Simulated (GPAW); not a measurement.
## WS: band structure with LDA

WS:

```
W S
1.0
     3.44485    0.00000    0.00000
     0.00000    3.44485    0.00000
     0.00000    0.00000    3.44485
W S
1 1
Direct
  0.50000 0.50000 0.50000
  0.00000 0.00000 0.00000
```

The cell was built by a generator and needn't be a form met in nature.

* Program: GPAW 26.7.0
* Task: band structure
* Functional: LDA
* Potentials or basis: PAW data sets generated in the run's folder for this functional
* Cutoff: 600 eV
* Basis: pw
* k mesh: 8 × 8 × 8
* Occupations: fermi-dirac, width 0.05 eV
* Spin: no spin polarisation
* Maxiter: 150
* Band path: GXMGRX,MR
* Band points: 100

The pressure is -41.6 GPa and the band gap along the path is none (metal or under the smearing width).

Levels at the corners of the path, in eV from the Fermi level:
```tsv
point	band 8	band 9	band 10	band 11	band 12	band 13
Γ	-2.27	-2.27	-2.27	-0.93	0.65	0.65
X	-3.13	-1.79	0.91	1.36	2.30	2.30
M	-2.79	-1.40	-0.48	-0.48	-0.34	1.85
Γ	-2.27	-2.27	-2.27	-0.93	0.65	0.65
R	-5.66	1.92	1.92	2.42	2.42	2.42
X	-3.13	-1.79	0.91	1.36	2.30	2.30
M	-2.79	-1.40	-0.48	-0.48	-0.34	1.85
R	-5.66	1.92	1.92	2.42	2.42	2.42
```

Wall time 45 s on 1 thread of Arm Neoverse V1, on a shared host, peak memory 0.27 GiB.

Caveat: the pressure on the cell as given is tens of GPa; spin-orbit coupling is left out, which moves the levels of the heavy elements.
